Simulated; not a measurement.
# CrCoSi: one candidate of a structure search, part 2 of 2

Where does this trial cell of CrCoSi go when cell and atoms are let free?

DFT PBE, scalar-relativistic, plane waves, PAW. The steps go on from the part before.

**4. Final relaxation**

The end of the coarse run is made exact in the group found at a tolerance of 0.06 Å and reduced to its primitive cell.

The input, input.yaml:

```yaml
crystal:
  lattice:
    - [-2.1737196648, 2.2592027156, 2.3465791698]
    - [2.1737196648, -2.2592027156, 2.3465791698]
    - [2.1737196648, 2.2592027156, -2.3465791698]
  atoms:
    - { symbol: Cr, position: [0.5, 0.0, 0.5], spin: 2.25 }
    - { symbol: Co, position: [0.0, 0.0, 0.0], spin: -0.57 }
    - { symbol: Si, position: [0.0, 0.5, 0.5] }
basis:
  ecutwfc: 420
kpoints:
  mp_grid: { grid: [14, 14, 14] }
hamiltonian:
  xc: pbe
scf:
  occupations: { method: gaussian, width: 0.1 }
output:
  forces: true
  stress: true
  eigenvalues: true
  populations: true
  write_density: true
  write_potential: true
  elf: true
  volumetric_format: npy
magnetization:
  spin_polarized: true
relax:
  adjacent_minimum: "off"
  f_tol: 0.01
  max_steps: 80
  cell: { stress_tol: 0.05 }
```

Launch:

```bash
dft run input.yaml --threads 4 --pin off --max-ram 8192MiB --backend cpu --events-out ev --progress --plain --runs-dir out
```

Standard output:

```text
Warning: RAYON_NUM_THREADS=4 ignored (pool sized by the plan → 4); use --threads N
Engine: dft, x86_64-unknown-linux-gnu
Pseudopotentials: kind: paw
Pseudopotential: Cr, paw, valence charge 14, recommended cutoff 420 eV (normal), Cr.paw
Pseudopotential: Co, paw, valence charge 17, recommended cutoff 420 eV (normal), Co.paw
Pseudopotential: Si, paw, valence charge 4, recommended cutoff 420 eV (normal), Si.paw
Functional definition: PBE
  parameter kappa = 0.804
  parameter beta = 0.06672455060314922
  exchange = pbe_x(kappa = kappa, mu = beta*pi^2/3)
  correlation = pbe_c(beta = beta)
Crystal: 3 atoms, lattice volume = 46.095 Å³
Basis set: ecut = 420 eV, 911 PW (Γ), exchange–correlation on 54×54×54 points (8 copies of the dense FFT grid, shifted against one another)
Bands: 23, of which v1, the nominal top of the filled ones, is band 18 counted from 1 (17 counted from 0)
Symmetry: 8 space group operations
Space group: Immm (ITA 71), of the structure as read, at distance tolerance 3.6e-5 Å
Magnetic group: BNS 71.533 (UNI 631), of the structure as read, at distance tolerance 3.6e-5 Å
k-points: 428 of 2744
Non-local potential: Cr, projectors of the file, l = 0: 3, l = 1: 2, l = 2: 3, l = 3: 1
Non-local potential: Co, projectors of the file, l = 0: 3, l = 1: 2, l = 2: 3, l = 3: 1
Non-local potential: Si, projectors of the file, l = 0: 2, l = 1: 2, l = 2: 2
PAW form: soft (Blöchl's): semilocal exchange-correlation on the pseudo side does not see the compensation charge
PAW one-centre angular grid: Cr, 590 points (default); XC on 64 Gauss nodes
PAW one-centre angular grid: Co, 590 points (default); XC on 64 Gauss nodes
PAW one-centre angular grid: Si, 110 points (default); XC on 64 Gauss nodes
Initial density: superposition of atomic densities (chi_scale 0.1, normalization cell)
Starting moments: Σ|m| = 2.82 μB on 2 of 3 sites
Initial wavefunctions: pseudopotential atomic-orbital guess
Functional: x = pbe(κ = 0.804, μ = 0.2195149727645171), c = pbe(β = 0.06672455060314922)
SCF iter   1: F=—  HF=-9136.810130 eV  |F-HF|=—  |Δ(HF+E_count)|=         —  Δρ=7.97e-2 (↑7.97e-2 ↓5.57e-2)  dr2=9.82e0  dr2_m=1.43e-1  M=1.240 μB ∫|m|=2.538 μB  β_m=0.30  ethr=3.10e-3  ⟨swp⟩=5.1  Hψ=81887  notcnv=0
Mixer restart at iter 1: flushing history
preconditioner: auto → Kerker (q_TF=auto, 2.606 Å⁻¹)  [metal: Δε(μ)=0.002 eV  Ē_g=5.104 eV  σ=0.100 eV  W_gap=0.01  n_scr=12 (ndim 8)  ℏωp=23.8 eV  f_vac=0.000  D(μ)=3.35/eV (n_scr^D=42)]
spin=Collinear: Kerker preconditioning applied to the charge; magnetization (m = ρ↑ − ρ↓) channel mixes plain (no charge-response kernel on spin).
SCF iter   2: F=—  HF=-9136.482409 eV  |F-HF|=—  |Δ(HF+E_count)|=   3.28e-1  Δρ=3.47e-2 (↑3.06e-2 ↓3.47e-2)  dr2=2.74e0  dr2_m=3.35e-2  M=1.333 μB ∫|m|=2.630 μB  β_m=0.41  ethr=3.10e-3  ⟨swp⟩=2.9  Hψ=43396  notcnv=0  defer=589
SCF iter   3: F=—  HF=-9137.101985 eV  |F-HF|=—  |Δ(HF+E_count)|=   6.20e-1  Δρ=1.67e-2 (↑1.60e-2 ↓1.67e-2)  dr2=5.33e-1  dr2_m=2.66e-2  M=1.422 μB ∫|m|=2.704 μB  β_m=0.66  ethr=3.10e-3  ⟨swp⟩=2.6  Hψ=34942  notcnv=0  defer=591
SCF iter   4: F=—  HF=-9137.359738 eV  |F-HF|=—  |Δ(HF+E_count)|=   2.58e-1  Δρ=1.75e-2 (↑1.75e-2 ↓1.13e-2)  dr2=3.47e-1  dr2_m=1.27e-2  M=1.536 μB ∫|m|=2.778 μB  β_m=0.59  ethr=1.52e-3  ⟨swp⟩=2.6  Hψ=39741  notcnv=0  defer=576
SCF iter   5: F=—  HF=-9137.313415 eV  |F-HF|=—  |Δ(HF+E_count)|=   4.63e-2  Δρ=1.10e-2 (↑1.10e-2 ↓1.10e-2)  dr2=1.16e-1  dr2_m=1.03e-2  M=1.599 μB ∫|m|=2.834 μB  β_m=0.66  ethr=9.93e-4  ⟨swp⟩=2.2  Hψ=31107  notcnv=0  defer=574
SCF iter   6: F=—  HF=-9137.374352 eV  |F-HF|=—  |Δ(HF+E_count)|=         —  Δρ=1.38e-2 (↑1.38e-2 ↓8.36e-3)  dr2=5.21e-2  dr2_m=3.90e-2  M=1.763 μB ∫|m|=3.043 μB  β_m=0.66  ethr=3.32e-4  ⟨swp⟩=2.5  Hψ=33873  notcnv=0  defer=551
Mixer restart at iter 6: flushing history
SCF iter   7: F=—  HF=-9137.374358 eV  |F-HF|=—  |Δ(HF+E_count)|=         —  Δρ=6.92e-3 (↑5.09e-3 ↓6.92e-3)  dr2=3.23e-2  dr2_m=2.63e-3  M=1.750 μB ∫|m|=3.043 μB  β_m=0.66  ethr=1.49e-4  ⟨swp⟩=2.0  Hψ=38956  notcnv=0  defer=546
Mixer restart at iter 7: flushing history
SCF iter   8: F=—  HF=-9137.376004 eV  |F-HF|=—  |Δ(HF+E_count)|=   1.65e-3  Δρ=8.83e-3 (↑8.83e-3 ↓6.48e-3)  dr2=5.78e-2  dr2_m=3.52e-3  M=1.774 μB ∫|m|=3.093 μB  β_m=0.50  ethr=9.24e-5  ⟨swp⟩=2.0  Hψ=41157  notcnv=0  defer=548
SCF iter   9: F=—  HF=-9137.369474 eV  |F-HF|=—  |Δ(HF+E_count)|=   6.53e-3  Δρ=2.62e-3 (↑2.62e-3 ↓1.65e-3)  dr2=2.01e-3  dr2_m=1.43e-3  M=1.769 μB ∫|m|=3.086 μB  β_m=0.56  ethr=9.24e-5  ⟨swp⟩=2.0  Hψ=33462  notcnv=0  defer=551
SCF iter  10: F=—  HF=-9137.369303 eV  |F-HF|=—  |Δ(HF+E_count)|=   1.71e-4  Δρ=6.82e-4 (↑5.56e-4 ↓6.82e-4)  dr2=6.04e-4  dr2_m=1.62e-5  M=1.767 μB ∫|m|=3.092 μB  β_m=0.58  ethr=5.76e-6  ⟨swp⟩=2.2  Hψ=28379  notcnv=0  defer=551
SCF iter  11: F=—  HF=-9137.369317 eV  |F-HF|=—  |Δ(HF+E_count)|=   1.37e-5  Δρ=4.25e-4 (↑1.74e-4 ↓4.25e-4)  dr2=1.68e-4  dr2_m=8.85e-6  M=1.773 μB ∫|m|=3.103 μB  β_m=0.77  ethr=1.73e-6  ⟨swp⟩=2.4  Hψ=30119  notcnv=0  defer=551
SCF iter  12: F=—  HF=-9137.369301 eV  |F-HF|=—  |Δ(HF+E_count)|=   1.63e-5  Δρ=2.80e-4 (↑2.80e-4 ↓1.56e-4)  dr2=5.84e-5  dr2_m=1.93e-6  M=1.774 μB ∫|m|=3.108 μB  β_m=0.89  ethr=4.80e-7  ⟨swp⟩=2.0  Hψ=27147  notcnv=0  defer=551
SCF iter  13: F=—  HF=-9137.369312 eV  |F-HF|=—  |Δ(HF+E_count)|=   1.17e-5  Δρ=2.30e-4 (↑2.30e-4 ↓1.34e-4)  dr2=4.71e-5  dr2_m=1.15e-6  M=1.774 μB ∫|m|=3.109 μB  β_m=0.94  ethr=1.67e-7  ⟨swp⟩=1.0  Hψ=19747  notcnv=0  defer=551
SCF iter  14: F=—  HF=-9137.369312 eV  |F-HF|=—  |Δ(HF+E_count)|=   4.89e-7  Δρ=1.91e-5 (↑1.91e-5 ↓1.27e-5)  dr2=3.49e-7  dr2_m=2.12e-8  M=1.773 μB ∫|m|=3.108 μB  β_m=0.97  ethr=1.34e-7  ⟨swp⟩=2.0  Hψ=25521  notcnv=0  defer=551
SCF iter  15: F=—  HF=-9137.369312 eV  |F-HF|=—  |Δ(HF+E_count)|=   5.52e-8  Δρ=1.51e-5 (↑1.51e-5 ↓6.91e-6)  dr2=1.92e-7  dr2_m=1.06e-8  M=1.773 μB ∫|m|=3.108 μB  β_m=0.99  ethr=9.96e-10  ⟨swp⟩=2.0  Hψ=34546  notcnv=0  defer=551
SCF iter  16: F=—  HF=-9137.369312 eV  |F-HF|=—  |Δ(HF+E_count)|=   1.16e-8  Δρ=3.47e-6 (↑3.47e-6 ↓1.62e-6)  dr2=9.26e-9  dr2_m=1.09e-9  M=1.773 μB ∫|m|=3.108 μB  β_m=0.96  ethr=5.49e-10  ⟨swp⟩=2.0  Hψ=24436  notcnv=0  defer=551
SCF iter  17: F=-9137.369312 eV  HF=-9137.369312 eV  |F-HF|=6.44e-9  |Δ(HF+E_count)|=   2.39e-9  Δρ=2.60e-6 (↑2.60e-6 ↓1.06e-6)  dr2=6.87e-9  dr2_m=3.07e-10  M=1.773 μB ∫|m|=3.108 μB  ethr=2.65e-11  ⟨swp⟩=8.5  Hψ=109927  notcnv=0
SCF 1 converged in 17 iterations: F = -9137.369312 eV  dr2 = 6.87e-9
relax step   1: F+E_penalty+E_count = -9137.36931183 eV  Δ(F+E_penalty+E_count) = +0.000e0 eV  max|allowed force component| = 6.574e-32 eV/Å  Δτ_max = 0.0000 Å  P = +0.085 GPa  Ω = 46.095 Å³  (17 SCF iters, dr2 threshold 1.00e-7 eV, accepted)
[... 14 lines left out ...]
relax step   2: F+E_penalty+E_count = -9137.36931375 eV  Δ(F+E_penalty+E_count) = -1.923e-6 eV  max|allowed force component| = 2.630e-31 eV/Å  Δτ_max = 0.0000 Å  P = +0.042 GPa  Ω = 46.114 Å³  energy of the carried Pulay correction = -7.887e-6 eV  (7 SCF iters, dr2 threshold 4.98e-8 eV, accepted)
[... 12 lines left out ...]
relax step   3: F+E_penalty+E_count = -9137.36930909 eV  Δ(F+E_penalty+E_count) = +4.661e-6 eV  max|allowed force component| = 7.396e-32 eV/Å  Δτ_max = 0.0000 Å  P = +0.000 GPa  Ω = 46.133 Å³  energy of the carried Pulay correction = -1.576e-5 eV  (8 SCF iters, dr2 threshold 9.89e-9 eV, accepted)
[... 14 lines left out ...]
relax step   4: F+E_penalty+E_count = -9137.36932504 eV  Δ(F+E_penalty+E_count) = -1.595e-5 eV  max|allowed force component| = 7.396e-32 eV/Å  Δτ_max = 0.0000 Å  P = +0.001 GPa  Ω = 46.133 Å³  stress off target by 4.45e-3 GPa  SCF on the basis re-selected at this cell (its energy is not comparable with the rows above)  (10 SCF iters)
basis re-selected at this cell: Δ(F+E_penalty+E_count) = -1.595e-5 eV, ΔP = +0.001 GPa vs the last step (what re-selecting the basis moved, of the pressure what is left beyond the Pulay correction that the steps carried, after the strain that the cell walked since its last selection, with what the two solves' SCF thresholds leave and, on support functions, any second-order correction that the steps lacked; it is no measure of the basis error at this ecutwfc). This SCF's stress stands 4.45e-3 GPa from its target on what of the cell is left free (relax.cell.stress_tol is 5.00e-2 GPa) and its largest allowed force component is 7.40e-32 eV/Å (relax.f_tol is 1.00e-2 eV/Å): within both
SCF converged after 10 iterations
Magnetization: 1.7737 μB (18.3869 up, 16.6131 down)
Absolute magnetization: 3.1141 μB (∫|ρ↑−ρ↓|, with the PAW one-centre terms)
Spin contamination: 0.4300 ħ² per cell (⟨S²⟩ above its minimum at these occupations)
Per-site moments (μB) at R_I (Å): [(2.037209776754444, 0.9322603685350688), (-0.5313488752409048, 0.8970037194786264), (-0.040310493476690364, 0.8970037194786264)]
Free energy (F): -9137.369325 eV
Harris-Foulkes:  -9137.369325 eV  (|F-HF|=9.09e-12)
Internal energy: -9137.353434 eV  (E = F + TS)
E sigma→0 (E₀):  -9137.361380 eV
Entropy (-TS):   -0.015891 eV (-5.297 meV/atom)
Fermi energy:    11.733750 eV
--- Per-component energies (eV) ---
  E_band       = -580.161993
  E_kinetic    = 840.241443
  E_local      = -5739.249035  (includes V_loc(G=0)·N_el)
  E_nonlocal   = 567.852770
  E_hartree    = 2461.251943
  E_xc         = -352.310931
  E_vxc        = -427.888358  (∫ρ·V_xc dr)
  E_paw        = -3230.265954  (= ΣΔE_a)
  E_vpaw       = -743.623110  (= ΣTr[D̂ρ^β])
  E_aug_tail   = 0.000445  (compensation charges beyond the density's cutoff)
  E_ewald      = -3684.874115
  E_smearing   = -0.015891  (= −TS)
  E_closure    = 0.000000  (closes the sum)
  Σ components = -9137.369325   (vs F -9137.369325, Δ=0.00e0)
--- Forces (eV/Å), atoms counted from 1 ---
  atom   1  Cr     0.00000000     0.00000000    -0.00000000
  atom   2  Co     0.00000000     0.00000000     0.00000000
  atom   3  Si     0.00000000     0.00000000     0.00000000
  max |Σ_I F_I| component: 7.40e-32 eV/Å
--- Stress (GPa, compression-positive) ---
       -0.001932       0.000000       0.000000
        0.000000       0.004446       0.000000
        0.000000       0.000000       0.000159
  P = ⅓ Tr σ = 0.0009 GPa (0.009 kbar)
--- Band table (eV; the first three rows and the last of 856) ---
  k-point 0 ↑: bands = ["-82.7056", "-60.7883", "-46.2641", "-46.1346", "-45.7294", "-32.3188", "-32.2396", "-31.9268", "1.5481", "8.0992", "8.4218", "8.5385", "8.9903", "10.0789", "10.4620", "11.7662", "12.2039", "12.4031", "12.4323", "12.5581", "12.8130", "13.6887", "18.2312"]
  k-point 1 ↑: bands = ["-82.7056", "-60.7884", "-46.2637", "-46.1347", "-45.7295", "-32.3189", "-32.2407", "-31.9269", "1.6183", "8.1335", "8.4119", "8.5627", "8.9931", "10.0407", "10.3658", "11.6918", "11.9731", "12.3169", "12.3320", "12.8042", "12.8972", "13.7673", "17.7498"]
  k-point 2 ↑: bands = ["-82.7055", "-60.7885", "-46.2627", "-46.1350", "-45.7295", "-32.3193", "-32.2436", "-31.9273", "1.8254", "8.1945", "8.3994", "8.6320", "9.0047", "9.9556", "10.1006", "11.5121", "11.6749", "12.1400", "12.1612", "12.9775", "13.0702", "13.9677", "16.7055"]
  k-point 427 ↓: bands = ["-83.3276", "-58.4697", "-46.8860", "-46.6600", "-46.4115", "-30.1226", "-29.8696", "-29.6637", "4.0191", "8.5680", "8.9020", "9.3200", "9.3649", "9.3891", "9.7816", "10.1690", "10.2152", "11.3240", "13.2530", "13.4182", "13.5261", "14.1012", "15.1463"]
--- Relaxed structure (3 steps of the walk, 3 accepted, 1 SCFs on fresh bases) ---
  F+E_penalty+E_count = -9137.36932504 eV   max|allowed force component| = 7.396e-32 eV/Å   (the final SCF, on the basis selected at the relaxed cell)
  cell:  # Å, volume = 46.1330 Å³
    - [-2.1745544714633374, 2.2600251358425907, 2.3467571780168375]
    - [2.1745544714633374, -2.2600251358425907, 2.3467571780168375]
    - [2.1745544714633374, 2.2600251358425907, -2.3467571780168375]
  atoms:
    - { symbol: Cr, position: [0.5, 1.637185300224384e-39, 0.5] }
    - { symbol: Co, position: [-8.283766260099473e-40, -8.283766260099473e-40, 0.0] }
    - { symbol: Si, position: [-8.088086742144366e-40, 0.5000000000000001, 0.5000000000000001] }
--- Löwdin populations: 3 sites ---
  site symbol       q [e]    m [muB]
     0     Cr     13.7147     2.4926
     1     Co     16.6410    -0.5832
     2     Si      4.3779    -0.1487
  spilling = 0.007611 (of n_electrons = 35.000000)
```

It took 24 s on 4 threads of AMD EPYC 9R45 (Zen 5), shared host; peak memory 1 GiB.

The steps of the relaxation:

```
step  E - E(step 1) (eV/cell)  largest force component (eV/Å)  pressure (GPa)  volume (Å³)
   1                   0.0000                          0.0000            0.09        46.10
   2                   0.0000                          0.0000            0.04        46.11
   3                   0.0000                          0.0000            0.00        46.13
   4                   0.0000                          0.0000            0.00        46.13
```

Step 1 is the start. Step 4 repeats the geometry before it on a plane-wave basis chosen anew for that cell, so its energy need not be comparable with the rows above.

Lengths and angles in the start's conventional setting:

|  | before | after | change |
| --- | --- | --- | --- |
| a (Å) | 4.347 | 4.349 | 0.0 % |
| b (Å) | 4.518 | 4.520 | 0.0 % |
| c (Å) | 4.693 | 4.694 | 0.0 % |
| volume (Å³/atom) | 15.37 | 15.38 | +0.1 % |
| shortest distance (Å) | 2.174 | 2.175 | 0.0 % |
| space group (0.01 Å) | Immm | Immm | same |

Forces and stress were held to the start's 8 operations: a distortion of lower symmetry was not tested.

Per atom:

| atom | moment in the atom's sphere (μB) | Löwdin electrons |
| --- | --- | --- |
| Cr1 | 2.04 | 13.71 |
| Co2 | -0.53 | 16.64 |
| Si3 | -0.04 | 4.38 |

The Löwdin counts miss 0.27 of the 35 electrons, which the atomic orbitals do not span, so they are no charges.

The maps below are laid out on this run's own conventional cell (a, b, c = 4.349, 4.520, 4.694 Å).

Density in a lattice plane of the grid's cell (edges 4.35 and 4.69 Å, at 0.000 of the third edge), which holds Cr and Co and Si.

Values in e/Å³, 12 rows by 12 columns:
```
14.89  5.99  1.13  0.49  0.49  0.35  0.22  0.35  0.49  0.49  1.13  5.93
 1.18  0.73  0.35  0.30  0.38  0.46  0.49  0.46  0.38  0.30  0.35  0.73
 0.19  0.17  0.16  0.19  0.27  0.39  0.47  0.39  0.27  0.19  0.16  0.17
 0.09  0.09  0.10  0.15  0.31  0.80  1.40  0.80  0.31  0.15  0.10  0.09
 0.06  0.06  0.09  0.19  1.02  5.53 10.63  5.52  1.02  0.19  0.09  0.06
 0.05  0.06  0.09  0.24  2.09 11.72 22.83 11.72  2.09  0.24  0.09  0.06
 0.06  0.06  0.09  0.19  1.02  5.52 10.63  5.53  1.02  0.19  0.09  0.06
 0.09  0.09  0.10  0.15  0.31  0.80  1.40  0.80  0.31  0.15  0.10  0.09
 0.19  0.17  0.16  0.19  0.27  0.39  0.47  0.39  0.27  0.19  0.16  0.17
 1.18  0.73  0.35  0.30  0.38  0.46  0.49  0.46  0.38  0.30  0.35  0.73
14.89  5.93  1.13  0.49  0.49  0.35  0.22  0.35  0.49  0.49  1.13  5.99
57.09 18.26  2.16  0.61  0.51  0.21  0.04  0.21  0.51  0.61  2.16 18.26
```
Columns run along the first of these edges and rows up along the second, over one cell in 12 and 12 even steps from the bottom left corner. Atoms in the plane (fractional): Cr at (0.50, 0.50), Co at (0.00, 0.00), Si at (0.50, 0.00).

ELF in the same plane.

Values, 12 rows by 12 columns:
```
0.83 0.53 0.22 0.47 0.72 0.46 0.33 0.47 0.72 0.47 0.22 0.54
0.24 0.19 0.20 0.51 0.73 0.76 0.74 0.76 0.73 0.51 0.20 0.19
0.16 0.19 0.30 0.43 0.48 0.49 0.50 0.49 0.48 0.43 0.30 0.19
0.19 0.21 0.25 0.20 0.14 0.26 0.39 0.26 0.14 0.20 0.25 0.21
0.13 0.15 0.16 0.12 0.32 0.72 0.85 0.71 0.32 0.12 0.16 0.15
0.11 0.12 0.13 0.15 0.51 0.87 0.95 0.87 0.51 0.15 0.13 0.12
0.13 0.15 0.16 0.12 0.32 0.71 0.85 0.72 0.32 0.12 0.16 0.15
0.19 0.21 0.25 0.20 0.14 0.26 0.39 0.26 0.14 0.20 0.25 0.21
0.16 0.19 0.30 0.43 0.48 0.49 0.50 0.49 0.48 0.43 0.30 0.19
0.24 0.19 0.20 0.51 0.73 0.76 0.74 0.76 0.73 0.51 0.20 0.19
0.83 0.54 0.22 0.47 0.72 0.47 0.33 0.46 0.72 0.47 0.22 0.53
0.98 0.84 0.29 0.46 0.67 0.35 0.62 0.35 0.67 0.46 0.29 0.84
```
Columns run along the first of these edges and rows up along the second, over one cell in 12 and 12 even steps from the bottom left corner. Atoms in the plane (fractional): Cr at (0.50, 0.50), Co at (0.00, 0.00), Si at (0.50, 0.00).

Both are smooth fields of the valence electrons: close to the nuclei they are not physical.

Spin density (up less down) in a lattice plane of the grid's cell (edges 4.35 and 4.69 Å, at 0.000 of the third edge), which holds Cr and Co and Si.

Ten even steps from '0' (-2.28 e/Å³) to '9' (3.60 e/Å³):
```
1233333333333333333332
3333333333333333333333
3333333333333333333333
3333333333333333333333
3333333333333333333333
3333333333333333333333
3333333444444444333333
3333334445555544433333
3333344456787654443333
3333344456898654443333
3333344456787654443333
3333334445555544433333
3333333444444444333333
3333333333333333333333
3333333333333333333333
3333333333333333333333
3333333333333333333333
3333333333333333333333
1233333333333333333332
0133333333333333333331
```
Columns run along the first of these edges and rows up along the second, over one cell in 22 and 20 even steps from the bottom left corner. Atoms in the plane (fractional): Cr at (0.50, 0.50), Co at (0.00, 0.00), Si at (0.50, 0.00).

Outside the cores ELF peaks at 0.76 beside Si, off the lines to its neighbours, 0.9 Å from Si.

**5. Summary of results**

What follows sums up all 2 parts. Changes of volume or cell count from the first structure of part 1.

| quantity | value |
| --- | --- |
| symmetry at the end (tolerance 0.05 Å) | space group Immm (No. 71) |
| conventional cell | a = 4.349 Å, b = 4.520 Å, c = 4.694 Å, α = 90.00°, β = 90.00°, γ = 90.00° |
| volume | 15.38 Å³/atom |
| energy over the elements | +0.78 eV/atom |
| gap on the mesh | none (metal) |
| total moment | 1.77 μB/cell |

In words: The space group Immm (No. 71) is kept, and the volume per atom grows by 21.4 % from the first guess. The formation energy is positive, so the separate elements lie lower. No finished test with a distortion of lower symmetry is shown, so the end may be a saddle point. Other magnetic orders were not searched.
